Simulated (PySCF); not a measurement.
**Si3H8O: electronic excitations at several levels of theory**

Aim: compute the electronic excitations of Si3H8O (`[SiH3]O[SiH2][SiH3]`) at several levels, and see how far they spread and what each costs.

Programs: PySCF 2.14.0, with density-fitted response routines of our own. Each step states its level of theory. These are calculated values for one molecule in the gas phase, unless marked as measured. Atoms are numbered from 0 throughout.

## 1. The molecule as given

12 atoms, charge 0, multiplicity 1; geometry from: GFN2-xTB. The atoms were then displaced at random by about 0.01 Å, so the start is not that level's minimum.

Bonds of the start (Å): Si0–O1 1.63, O1–Si2 1.64, Si2–Si3 2.26, Si0–H4 1.48, Si0–H5 1.42, Si0–H6 1.48, Si2–H7 1.47, Si2–H8 1.49, Si3–H9 1.50, Si3–H10 1.45, Si3–H11 1.48.

## 2. Relaxing the molecule at PBE0-D3(BJ)/def2-SVP

What the job is given:

```
{"job": {"xc": "PBE0", "basis": "def2-SVP", "d3": "d3bj", "grid": 1, "shake": 0.01, "kind": "geom"}, "charge": 0, "multiplicity": 1}
Si     2.406840     0.374040     0.118610
O      0.856100    -0.136000     0.104850
Si    -0.520340    -1.021680     0.106250
Si    -2.198480     0.458190    -0.236340
H      2.663450     0.825470    -1.263490
H      3.259760    -0.689940     0.524050
H      2.414740     1.501570     1.071600
H     -0.299040    -2.036850    -0.929090
H     -0.499060    -1.711990     1.427240
H     -3.518900    -0.258530    -0.217030
H     -2.181870     1.160620    -1.509860
H     -2.343510     1.506820     0.794210
```

Run with:

```console
> OMP_NUM_THREADS=1 python probes_run.py task.json out
```

This one command runs all jobs of the session in turn.

Output:

```text
step   0  E = -947.77011377  max force = 0.030194
step   1  E = -947.78222655  max force = 0.009439
step   2  E = -947.78265666  max force = 0.003421
step   3  E = -947.78271112  max force = 0.000729
step   4  E = -947.78271894  max force = 0.000470
step   5  E = -947.78272942  max force = 0.000956
step   6  E = -947.78274074  max force = 0.001195
step   7  E = -947.78276250  max force = 0.001256
step   8  E = -947.78280947  max force = 0.001080
step   9  E = -947.78286207  max force = 0.001196
step  10  E = -947.78290659  max force = 0.001027
step  11  E = -947.78296077  max force = 0.000688
step  12  E = -947.78296343  max force = 0.000276
optimisation converged
```

Run time: 73 s. Hardware: 1 thread of Arm Neoverse N1, shared host; peak memory 0.45 GiB.

Along the way:

```tsv
step	energy from step 0 (eV)	largest force component (eV/Å)
0	0.0000	1.5526
1	-0.3296	0.4854
2	-0.3413	0.1759
3	-0.3428	0.0375
4	-0.3430	0.0242
5	-0.3433	0.0492
6	-0.3436	0.0614
7	-0.3442	0.0646
8	-0.3455	0.0555
9	-0.3469	0.0615
10	-0.3481	0.0528
11	-0.3496	0.0354
12	-0.3497	0.0142
```

Close pairs (by a distance rule), those that changed most:

```tsv
bond	before (Å)	after (Å)	change (Å)
Si2–Si3	2.264	2.342	+0.078
Si0–H5	1.423	1.496	+0.073
Si3–H10	1.454	1.495	+0.041
Si2–H7	1.467	1.498	+0.031
O1–Si2	1.637	1.663	+0.026
Si0–O1	1.633	1.657	+0.024
Si3–H11	1.477	1.495	+0.018
Si0–H4	1.476	1.493	+0.016
```

The next job starts from the end point, and lists it.

```tsv
at the end point	value
point group (found at 0.08 Å tolerance)	C1
rotational constants (GHz, main isotopes)	9.632, 1.223, 1.129
dipole moment (D)	0.46
```

## 3. Excited states and response: LDA/def2-SVPD

What the job is given:

```
{"job": {"kind": "uv", "xc": "LDA", "basis": "def2-SVPD", "ip": true}, "charge": 0, "multiplicity": 1}
Si     2.470643     0.404932     0.105056
O      0.827537     0.191854     0.103269
Si    -0.451027    -0.871048     0.105487
Si    -2.407332     0.375309    -0.214068
H      2.950578     0.651380    -1.286829
H      3.155637    -0.807267     0.651053
H      2.801451     1.583733     0.955116
H     -0.288620    -1.885104    -0.985138
H     -0.502893    -1.609510     1.406958
H     -3.594871    -0.535838    -0.229055
H     -2.346688     1.108638    -1.515831
H     -2.574866     1.364671     0.894613
```

Method: TDDFT LDA/def2-SVPD, vertical, gas phase, core orbitals frozen in the response.

Output:

```text
coarse grid: 10920 points
cycle   1  E = -943.9130162674  dE =  1.120e-02  |g| = 7.928e-01  |ddm| = 3.804e+00
cycle   2  E = -943.0550512683  dE =  8.580e-01  |g| = 2.149e+00  |ddm| = 2.644e+00
cycle   3  E = -944.0301209173  dE = -9.751e-01  |g| = 1.073e-01  |ddm| = 2.136e+00
cycle   4  E = -944.0330086271  dE = -2.888e-03  |g| = 5.732e-02  |ddm| = 3.521e-01
cycle   5  E = -944.0343355460  dE = -1.327e-03  |g| = 1.033e-02  |ddm| = 1.313e-01
cycle   6  E = -944.0343743854  dE = -3.884e-05  |g| = 2.510e-03  |ddm| = 2.514e-02
cycle   7  E = -944.0343763382  dE = -1.953e-06  |g| = 5.932e-04  |ddm| = 4.729e-03
final grid: 89968 points
cycle   8  E = -944.1563333104  dE = -6.090e-06  |g| = 1.189e-03  |ddm| = 5.077e-02
cycle   9  E = -944.1563331470  dE =  1.634e-07  |g| = 1.393e-03  |ddm| = 4.429e-03
cycle  10  E = -944.1563335867  dE = -4.397e-07  |g| = 7.123e-04  |ddm| = 2.567e-03
cycle  11  E = -944.1563336846  dE = -9.790e-08  |g| = 8.503e-05  |ddm| = 7.399e-04
cycle  12  E = -944.1563336872  dE = -2.627e-09  |g| = 1.183e-05  |ddm| = 1.790e-04
cycle  13  E = -944.1563336873  dE = -5.684e-11  |g| = 2.788e-06  |ddm| = 3.356e-05
converged SCF energy = -944.1563336873

Static polarisability (au): isotropic 96.317, principal 83.885 90.248 114.819

Singlet excitations
state   eV       nm        f      main configurations
  1   5.4295    228.4   0.00436   H->L 0.98
  2   5.7621    215.2   0.00006   H-1->L 1.00
  3   6.4571    192.0   0.00213   H-2->L 0.85, H->L+3 0.13
  4   6.5730    188.6   0.01388   H->L+2 0.59, H->L+3 0.30
  5   6.5909    188.1   0.01548   H->L+1 0.81, H-3->L 0.11
  6   6.6976    185.1   0.11547   H->L+3 0.35, H-1->L+1 0.30, H->L+2 0.19
  7   6.7303    184.2   0.01401   H-3->L 0.79, H->L+1 0.09
  8   6.8687    180.5   0.10688   H-1->L+1 0.63, H->L+3 0.15, H->L+2 0.09
  9   6.8765    180.3   0.03367   H-1->L+2 0.96
 10   6.9364    178.7   0.00012   H-1->L+3 0.93

Triplet excitations (Tamm-Dancoff, eV): 5.1139 5.5649 6.0349 6.2351
Vertical ionisation energy (delta-SCF) = 9.5435 eV
Vertical electron affinity (delta-SCF) = -0.4466 eV
```

Run time: 1.8 min. Hardware: 1 thread of Arm Neoverse N1, shared host; peak memory 0.46 GiB.

The orbitals next to the gap, with their largest atomic shares:

```tsv
orbital	eV	atoms
HOMO−3	-8.27	Si3 21 %, Si2 12 %, H11 12 %
HOMO−2	-8.00	Si0 27 %, H5 21 %, O1 16 %
HOMO−1	-7.29	O1 36 %, Si2 14 %, Si0 13 %
HOMO	-6.89	Si3 25 %, Si2 23 %, O1 21 %
LUMO	-1.63	Si2 25 %, Si0 16 %, Si3 14 %
LUMO+1	-0.60	Si3 32 %, Si2 26 %, H11 10 %
LUMO+2	-0.47	Si3 25 %, Si2 20 %, Si0 10 %
```

With each of the 10 states as a Gaussian band of 0.4 eV half-width at 1/e, the curve within the window shown has maxima at 228 nm (ε 180), 183 nm (ε 11,000) L/(mol cm). Beyond the last state computed it falls off for lack of states. The curve at chosen wavelengths:

(nm, ε (L/mol/cm)): (171, 3429), (174, 5999), (178, 9520), (181, 11149), (185, 11045), (188, 9469), (191, 7255), (195, 4349), (198, 2668), (202, 1234), (205, 647), (208, 336), (212, 168), (215, 136), (219, 144), (222, 161), (225, 174), (229, 177), (232, 168), (236, 144), (239, 120), (242, 96), (246, 66), (249, 48), (253, 29), (256, 20)

Ground-state properties from the same run:

```tsv
property	computed
dipole moment (D)	0.33
polarisability (Å³)	14.27
HOMO–LUMO gap (eV)	5.26
−ε(HOMO) (eV)	6.89
```

## 4. TDDFT and polarisability: PBE/def2-SVPD

The job, as its differences from that of step 3:

```diff
@@ -1,2 +1,2 @@
-{"job": {"kind": "uv", "xc": "LDA", "basis": "def2-SVPD", "ip": true}, "charge": 0, "multiplicity": 1}
+{"job": {"kind": "uv", "xc": "PBE", "basis": "def2-SVPD", "ip": true}, "charge": 0, "multiplicity": 1}
 Si     2.470643     0.404932     0.105056
```

Method: TDDFT PBE/def2-SVPD, vertical, gas phase, core orbitals frozen in the response.

Output:

```text
coarse grid: 10920 points
cycle   1  E = -947.4016788652  dE = -2.273e-03  |g| = 8.003e-01  |ddm| = 3.884e+00
cycle   2  E = -946.6020609774  dE =  7.996e-01  |g| = 2.087e+00  |ddm| = 2.513e+00
cycle   3  E = -947.5201037531  dE = -9.180e-01  |g| = 1.217e-01  |ddm| = 2.023e+00
cycle   4  E = -947.5240417720  dE = -3.938e-03  |g| = 5.846e-02  |ddm| = 3.888e-01
cycle   5  E = -947.5254393475  dE = -1.398e-03  |g| = 1.050e-02  |ddm| = 1.365e-01
cycle   6  E = -947.5254812213  dE = -4.187e-05  |g| = 2.581e-03  |ddm| = 2.610e-02
cycle   7  E = -947.5254832985  dE = -2.077e-06  |g| = 4.812e-04  |ddm| = 4.628e-03
final grid: 89968 points
cycle   8  E = -947.6877230902  dE =  1.862e-06  |g| = 9.640e-03  |ddm| = 5.718e-02
cycle   9  E = -947.6876434855  dE =  7.960e-05  |g| = 2.245e-02  |ddm| = 2.762e-02
cycle  10  E = -947.6877399702  dE = -9.648e-05  |g| = 7.162e-04  |ddm| = 2.106e-02
cycle  11  E = -947.6877401556  dE = -1.855e-07  |g| = 1.148e-04  |ddm| = 1.561e-03
cycle  12  E = -947.6877401601  dE = -4.469e-09  |g| = 2.191e-05  |ddm| = 2.527e-04
cycle  13  E = -947.6877401603  dE = -1.776e-10  |g| = 3.796e-06  |ddm| = 4.537e-05
converged SCF energy = -947.6877401603

Static polarisability (au): isotropic 93.668, principal 81.601 87.841 111.563

Singlet excitations
state   eV       nm        f      main configurations
  1   5.5786    222.2   0.00503   H->L 0.98
  2   5.9241    209.3   0.00002   H-1->L 1.00
  3   6.6138    187.5   0.00409   H-2->L 0.54, H->L+3 0.33, H->L+2 0.11
  4   6.6602    186.2   0.01869   H->L+2 0.57, H-2->L 0.30
  5   6.6721    185.8   0.01756   H->L+1 0.88
  6   6.7934    182.5   0.12457   H->L+3 0.39, H-1->L+1 0.32, H->L+2 0.16
  7   6.9336    178.8   0.00350   H-3->L 0.91
  8   6.9558    178.2   0.09863   H-1->L+1 0.64, H->L+3 0.15
  9   6.9995    177.1   0.03592   H-1->L+2 0.94
 10   7.0499    175.9   0.00037   H-1->L+3 0.92

Triplet excitations (Tamm-Dancoff, eV): 5.1718 5.6953 5.9627 6.2798
Vertical ionisation energy (delta-SCF) = 9.4780 eV
Vertical electron affinity (delta-SCF) = -0.6353 eV
```

It took 2.6 min on 1 thread of Arm Neoverse N1, shared host; peak memory 0.6 GiB.

In short: HOMO -6.83 eV, LUMO -1.41 eV; lowest singlet 5.58 eV.

## 5. Ultraviolet spectrum: B3LYP/def2-SVPD

The job, as its differences from that of step 4:

```diff
@@ -1,2 +1,2 @@
-{"job": {"kind": "uv", "xc": "PBE", "basis": "def2-SVPD", "ip": true}, "charge": 0, "multiplicity": 1}
+{"job": {"kind": "uv", "xc": "B3LYP", "basis": "def2-SVPD", "ip": true}, "charge": 0, "multiplicity": 1}
 Si     2.470643     0.404932     0.105056
```

With the program's defaults for keys left out, this is: TDDFT B3LYP/def2-SVPD, vertical, gas phase, core orbitals frozen in the response.

Output:

```text
coarse grid: 10920 points
cycle   1  E = -948.0777409426  dE = -6.573e-02  |g| = 7.591e-01  |ddm| = 3.748e+00
cycle   2  E = -947.7312825707  dE =  3.465e-01  |g| = 1.509e+00  |ddm| = 2.039e+00
cycle   3  E = -948.1841375037  dE = -4.529e-01  |g| = 7.393e-02  |ddm| = 1.418e+00
cycle   4  E = -948.1855949160  dE = -1.457e-03  |g| = 2.550e-02  |ddm| = 2.046e-01
cycle   5  E = -948.1858512149  dE = -2.563e-04  |g| = 3.265e-03  |ddm| = 5.666e-02
cycle   6  E = -948.1858550135  dE = -3.799e-06  |g| = 8.817e-04  |ddm| = 7.601e-03
final grid: 89968 points
cycle   7  E = -948.3122930350  dE = -5.376e-06  |g| = 1.697e-03  |ddm| = 3.921e-02
cycle   8  E = -948.3122923689  dE =  6.661e-07  |g| = 2.607e-03  |ddm| = 4.595e-03
cycle   9  E = -948.3122936404  dE = -1.271e-06  |g| = 3.598e-04  |ddm| = 2.528e-03
cycle  10  E = -948.3122936738  dE = -3.341e-08  |g| = 3.177e-05  |ddm| = 5.268e-04
cycle  11  E = -948.3122936740  dE = -2.449e-10  |g| = 1.131e-05  |ddm| = 8.044e-05
converged SCF energy = -948.3122936740

Static polarisability (au): isotropic 90.032, principal 79.511 84.968 105.616

Singlet excitations
state   eV       nm        f      main configurations
  1   6.1069    203.0   0.00752   H->L 0.98
  2   6.6336    186.9   0.00048   H-1->L 0.98
  3   7.1422    173.6   0.00793   H->L+1 0.62, H->L+2 0.17, H->L+3 0.17
  4   7.1542    173.3   0.02657   H->L+2 0.72, H->L+3 0.15
  5   7.3740    168.1   0.28935   H->L+3 0.55, H->L+1 0.18, H-2->L 0.14
  6   7.3874    167.8   0.07008   H-2->L 0.74
  7   7.6933    161.2   0.00024   H-3->L 0.69, H-1->L+3 0.13
  8   7.7603    159.8   0.00251   H->L+4 0.62, H->L+5 0.19
  9   7.8004    158.9   0.06346   H-1->L+1 0.87
 10   7.8079    158.8   0.01626   H->L+6 0.81

Triplet excitations (Tamm-Dancoff, eV): 5.6179 6.3032 6.3682 6.7097
Vertical ionisation energy (delta-SCF) = 9.8521 eV
```

It took 88 s on 1 thread of Arm Neoverse N1, shared host; peak memory 0.75 GiB.

This run: HOMO -7.82 eV, LUMO -0.73 eV; lowest singlet 6.11 eV.

## 6. Ultraviolet spectrum: PBE0/def2-SVPD

The job, as its differences from that of step 5:

```diff
@@ -1,2 +1,2 @@
-{"job": {"kind": "uv", "xc": "B3LYP", "basis": "def2-SVPD", "ip": true}, "charge": 0, "multiplicity": 1}
+{"job": {"kind": "uv", "xc": "PBE0", "basis": "def2-SVPD", "ip": true}, "charge": 0, "multiplicity": 1}
 Si     2.470643     0.404932     0.105056
```

Level: TDDFT PBE0/def2-SVPD, vertical, gas phase, core orbitals frozen in the response.

Output:

```text
coarse grid: 10920 points
cycle   1  E = -947.5752831034  dE = -9.039e-02  |g| = 6.834e-01  |ddm| = 3.697e+00
cycle   2  E = -947.3533217874  dE =  2.220e-01  |g| = 1.249e+00  |ddm| = 1.822e+00
cycle   3  E = -947.6630742032  dE = -3.098e-01  |g| = 5.541e-02  |ddm| = 1.208e+00
cycle   4  E = -947.6638670796  dE = -7.929e-04  |g| = 1.789e-02  |ddm| = 1.549e-01
cycle   5  E = -947.6639906275  dE = -1.235e-04  |g| = 2.101e-03  |ddm| = 4.148e-02
cycle   6  E = -947.6639922025  dE = -1.575e-06  |g| = 6.053e-04  |ddm| = 5.279e-03
final grid: 89968 points
cycle   7  E = -947.7864369348  dE = -3.971e-06  |g| = 5.499e-03  |ddm| = 4.175e-02
cycle   8  E = -947.7864261744  dE =  1.076e-05  |g| = 9.301e-03  |ddm| = 1.297e-02
cycle   9  E = -947.7864424960  dE = -1.632e-05  |g| = 2.136e-04  |ddm| = 8.493e-03
cycle  10  E = -947.7864425115  dE = -1.543e-08  |g| = 3.418e-05  |ddm| = 4.602e-04
cycle  11  E = -947.7864425119  dE = -4.093e-10  |g| = 9.256e-06  |ddm| = 9.129e-05
converged SCF energy = -947.7864425119

Static polarisability (au): isotropic 89.629, principal 79.062 84.543 105.283

Singlet excitations
state   eV       nm        f      main configurations
  1   6.1808    200.6   0.00843   H->L 0.97
  2   6.7102    184.8   0.00059   H-1->L 0.98
  3   7.2218    171.7   0.03065   H->L+1 0.93
  4   7.3163    169.5   0.00577   H->L+2 0.70, H->L+3 0.22
  5   7.4792    165.8   0.00531   H-2->L 0.81
  6   7.5584    164.0   0.35366   H->L+3 0.68, H->L+2 0.19
  7   7.7709    159.5   0.00128   H-3->L 0.70, H-1->L+3 0.10
  8   7.9448    156.1   0.01372   H->L+6 0.72, H->L+4 0.10
  9   7.9707    155.5   0.02252   H->L+4 0.49, H->L+5 0.24, H->L+6 0.13
 10   7.9998    155.0   0.08384   H-1->L+1 0.59, H-1->L+2 0.27

Triplet excitations (Tamm-Dancoff, eV): 5.5804 6.2378 6.3964 6.7618
Vertical ionisation energy (delta-SCF) = 9.8698 eV
```

Run time: 86 s. Hardware: 1 thread of Arm Neoverse N1, shared host; peak memory 0.75 GiB.

This run: HOMO -8.02 eV, LUMO -0.56 eV; lowest singlet 6.18 eV.

## 7. Excited states and response: BHandHLYP/def2-SVPD

The job, as its differences from that of step 6:

```diff
@@ -1,2 +1,2 @@
-{"job": {"kind": "uv", "xc": "PBE0", "basis": "def2-SVPD", "ip": true}, "charge": 0, "multiplicity": 1}
+{"job": {"kind": "uv", "xc": "BHandHLYP", "basis": "def2-SVPD", "ip": true}, "charge": 0, "multiplicity": 1}
 Si     2.470643     0.404932     0.105056
```

With the program's defaults for keys left out, this is: TDDFT BHandHLYP/def2-SVPD, vertical, gas phase, core orbitals frozen in the response.

Output:

```text
coarse grid: 10920 points
cycle   1  E = -948.0415746772  dE = -1.565e-01  |g| = 6.486e-01  |ddm| = 3.559e+00
cycle   2  E = -947.9862396688  dE =  5.534e-02  |g| = 8.533e-01  |ddm| = 1.497e+00
cycle   3  E = -948.1261904640  dE = -1.400e-01  |g| = 4.533e-02  |ddm| = 7.906e-01
cycle   4  E = -948.1267461718  dE = -5.557e-04  |g| = 1.063e-02  |ddm| = 1.231e-01
cycle   5  E = -948.1267865572  dE = -4.039e-05  |g| = 1.145e-03  |ddm| = 2.847e-02
cycle   6  E = -948.1267870747  dE = -5.175e-07  |g| = 3.765e-04  |ddm| = 3.464e-03
final grid: 89968 points
cycle   7  E = -948.2078894296  dE = -2.397e-06  |g| = 4.805e-04  |ddm| = 2.219e-02
cycle   8  E = -948.2078894680  dE = -3.845e-08  |g| = 4.194e-04  |ddm| = 2.316e-03
cycle   9  E = -948.2078894995  dE = -3.151e-08  |g| = 9.599e-05  |ddm| = 4.506e-04
cycle  10  E = -948.2078895015  dE = -1.989e-09  |g| = 2.360e-05  |ddm| = 1.764e-04
cycle  11  E = -948.2078895017  dE = -1.457e-10  |g| = 2.441e-06  |ddm| = 5.271e-05
converged SCF energy = -948.2078895017

Static polarisability (au): isotropic 86.039, principal 76.903 81.641 99.573

Singlet excitations
state   eV       nm        f      main configurations
  1   6.6589    186.2   0.01367   H->L 0.90
  2   7.4284    166.9   0.00656   H-1->L 0.88
  3   7.5829    163.5   0.03293   H->L+3 0.85
  4   7.7508    160.0   0.00572   H->L+1 0.79
  5   8.0552    153.9   0.52208   H->L+2 0.72, H->L+4 0.12
  6   8.0885    153.3   0.01620   H-2->L 0.68
  7   8.3798    148.0   0.00400   H-3->L 0.43, H-5->L 0.13, H-1->L+6 0.10
  8   8.3902    147.8   0.04101   H->L+5 0.45, H->L+6 0.23, H->L+8 0.11
  9   8.7522    141.7   0.12802   H-1->L+1 0.62, H-1->L+2 0.18
 10   8.8151    140.6   0.00260   H->L+7 0.24, H->L+9 0.20, H->L+4 0.15

Triplet excitations (Tamm-Dancoff, eV): 5.9842 6.5514 7.0636 7.1668
Vertical ionisation energy (delta-SCF) = 10.0988 eV
```

It took 60 s on 1 thread of Arm Neoverse N1, shared host; peak memory 0.75 GiB.

Key values: HOMO -9.11 eV, LUMO 0.33 eV; lowest singlet 6.66 eV.

## 8. Ultraviolet spectrum: CAM-B3LYP/def2-SVPD

The job, as its differences from that of step 7:

```diff
@@ -1,2 +1,2 @@
-{"job": {"kind": "uv", "xc": "BHandHLYP", "basis": "def2-SVPD", "ip": true}, "charge": 0, "multiplicity": 1}
+{"job": {"kind": "uv", "xc": "CAM-B3LYP", "basis": "def2-SVPD", "ip": true}, "charge": 0, "multiplicity": 1}
 Si     2.470643     0.404932     0.105056
```

Level: TDDFT CAM-B3LYP/def2-SVPD, vertical, gas phase, core orbitals frozen in the response.

Output:

```text
coarse grid: 10920 points
cycle   1  E = -948.0032880020  dE = -1.332e-01  |g| = 7.120e-01  |ddm| = 3.609e+00
cycle   2  E = -947.8935414710  dE =  1.097e-01  |g| = 1.055e+00  |ddm| = 1.609e+00
cycle   3  E = -948.1023530143  dE = -2.088e-01  |g| = 4.586e-02  |ddm| = 8.966e-01
cycle   4  E = -948.1029673837  dE = -6.144e-04  |g| = 1.267e-02  |ddm| = 1.337e-01
cycle   5  E = -948.1030225560  dE = -5.517e-05  |g| = 1.293e-03  |ddm| = 3.255e-02
cycle   6  E = -948.1030233458  dE = -7.898e-07  |g| = 5.057e-04  |ddm| = 4.741e-03
final grid: 89968 points
cycle   7  E = -948.2306644185  dE = -4.046e-06  |g| = 8.106e-04  |ddm| = 2.077e-02
cycle   8  E = -948.2306643962  dE =  2.232e-08  |g| = 9.655e-04  |ddm| = 2.854e-03
cycle   9  E = -948.2306645611  dE = -1.649e-07  |g| = 1.120e-04  |ddm| = 8.376e-04
cycle  10  E = -948.2306645639  dE = -2.817e-09  |g| = 2.934e-05  |ddm| = 2.316e-04
cycle  11  E = -948.2306645641  dE = -2.306e-10  |g| = 4.223e-06  |ddm| = 7.509e-05
converged SCF energy = -948.2306645641

Static polarisability (au): isotropic 88.625, principal 78.793 83.933 103.149

Singlet excitations
state   eV       nm        f      main configurations
  1   6.4271    192.9   0.01011   H->L 0.90
  2   7.0449    176.0   0.00206   H-1->L 0.93
  3   7.3935    167.7   0.03097   H->L+3 0.88
  4   7.5071    165.2   0.00562   H->L+1 0.71, H->L+2 0.11
  5   7.7597    159.8   0.00156   H-2->L 0.65, H->L+5 0.10
  6   7.8446    158.1   0.47449   H->L+2 0.66, H->L+1 0.09, H->L+4 0.08
  7   8.0504    154.0   0.00032   H-3->L 0.45, H-5->L 0.13, H-1->L+6 0.11
  8   8.1605    151.9   0.05414   H->L+5 0.43, H->L+6 0.28, H->L+8 0.12
  9   8.3744    148.1   0.10410   H-1->L+1 0.72, H-1->L+2 0.16
 10   8.5108    145.7   0.06607   H-1->L+3 0.38, H-1->L+2 0.18, H-1->L+5 0.09

Triplet excitations (Tamm-Dancoff, eV): 5.8246 6.4525 6.7083 6.9973
Vertical ionisation energy (delta-SCF) = 10.0743 eV
```

Wall time 76 s (1 thread of Arm Neoverse N1, shared host); peak memory 0.82 GiB.

Key values: HOMO -9.31 eV, LUMO 0.45 eV; lowest singlet 6.43 eV.

## 9. TDDFT and polarisability: wB97X-D/def2-SVPD

The job, as its differences from that of step 8:

```diff
@@ -1,2 +1,2 @@
-{"job": {"kind": "uv", "xc": "CAM-B3LYP", "basis": "def2-SVPD", "ip": true}, "charge": 0, "multiplicity": 1}
+{"job": {"kind": "uv", "xc": "wB97X-D", "basis": "def2-SVPD", "ip": true}, "charge": 0, "multiplicity": 1}
 Si     2.470643     0.404932     0.105056
```

Level: TDDFT wB97X-D/def2-SVPD, vertical, gas phase, core orbitals frozen in the response.

Output:

```text
coarse grid: 10920 points
cycle   1  E = -947.9784810138  dE = -1.632e-01  |g| = 7.042e-01  |ddm| = 3.573e+00
cycle   2  E = -947.9125697860  dE =  6.591e-02  |g| = 9.401e-01  |ddm| = 1.609e+00
cycle   3  E = -948.0780167122  dE = -1.654e-01  |g| = 4.089e-02  |ddm| = 8.202e-01
cycle   4  E = -948.0786222616  dE = -6.055e-04  |g| = 1.143e-02  |ddm| = 1.614e-01
cycle   5  E = -948.0786726111  dE = -5.035e-05  |g| = 1.501e-03  |ddm| = 4.546e-02
cycle   6  E = -948.0786743631  dE = -1.752e-06  |g| = 5.122e-04  |ddm| = 1.046e-02
final grid: 89968 points
cycle   7  E = -948.2085738183  dE = -4.047e-05  |g| = 2.421e-03  |ddm| = 9.294e-02
cycle   8  E = -948.2085750073  dE = -1.189e-06  |g| = 1.437e-03  |ddm| = 1.295e-02
cycle   9  E = -948.2085753454  dE = -3.381e-07  |g| = 7.048e-04  |ddm| = 2.082e-03
cycle  10  E = -948.2085754451  dE = -9.970e-08  |g| = 1.114e-04  |ddm| = 1.102e-03
cycle  11  E = -948.2085754509  dE = -5.844e-09  |g| = 2.087e-05  |ddm| = 4.747e-04
cycle  12  E = -948.2085754512  dE = -3.301e-10  |g| = 6.230e-06  |ddm| = 6.497e-05
converged SCF energy = -948.2085754512

Static polarisability (au): isotropic 88.590, principal 78.587 83.813 103.369

Singlet excitations
state   eV       nm        f      main configurations
  1   6.4841    191.2   0.00996   H->L 0.92
  2   7.0730    175.3   0.00156   H-1->L 0.92
  3   7.4315    166.8   0.02977   H->L+3 0.85
  4   7.6660    161.7   0.00700   H->L+1 0.56, H-2->L 0.16, H->L+2 0.12
  5   7.8310    158.3   0.00242   H-2->L 0.53, H->L+5 0.17, H->L+1 0.12
  6   7.9393    156.2   0.43724   H->L+2 0.56, H->L+1 0.13, H->L+6 0.11
  7   8.0691    153.7   0.00057   H-3->L 0.47, H-1->L+5 0.15, H-5->L 0.12
  8   8.2909    149.5   0.08965   H->L+6 0.64, H->L+8 0.12, H->L+2 0.11
  9   8.5095    145.7   0.11613   H-1->L+3 0.31, H-1->L+1 0.29, H-1->L+2 0.19
 10   8.5396    145.2   0.13724   H-1->L+1 0.47, H-1->L+3 0.35

Triplet excitations (Tamm-Dancoff, eV): 5.9338 6.5683 6.8010 7.1904
Vertical ionisation energy (delta-SCF) = 10.0410 eV
```

Run time: 71 s. Hardware: 1 thread of Arm Neoverse N1, shared host; peak memory 0.77 GiB.

This run: HOMO -9.84 eV, LUMO 1.19 eV; lowest singlet 6.48 eV.

(Part 1 of 2 ends here.)
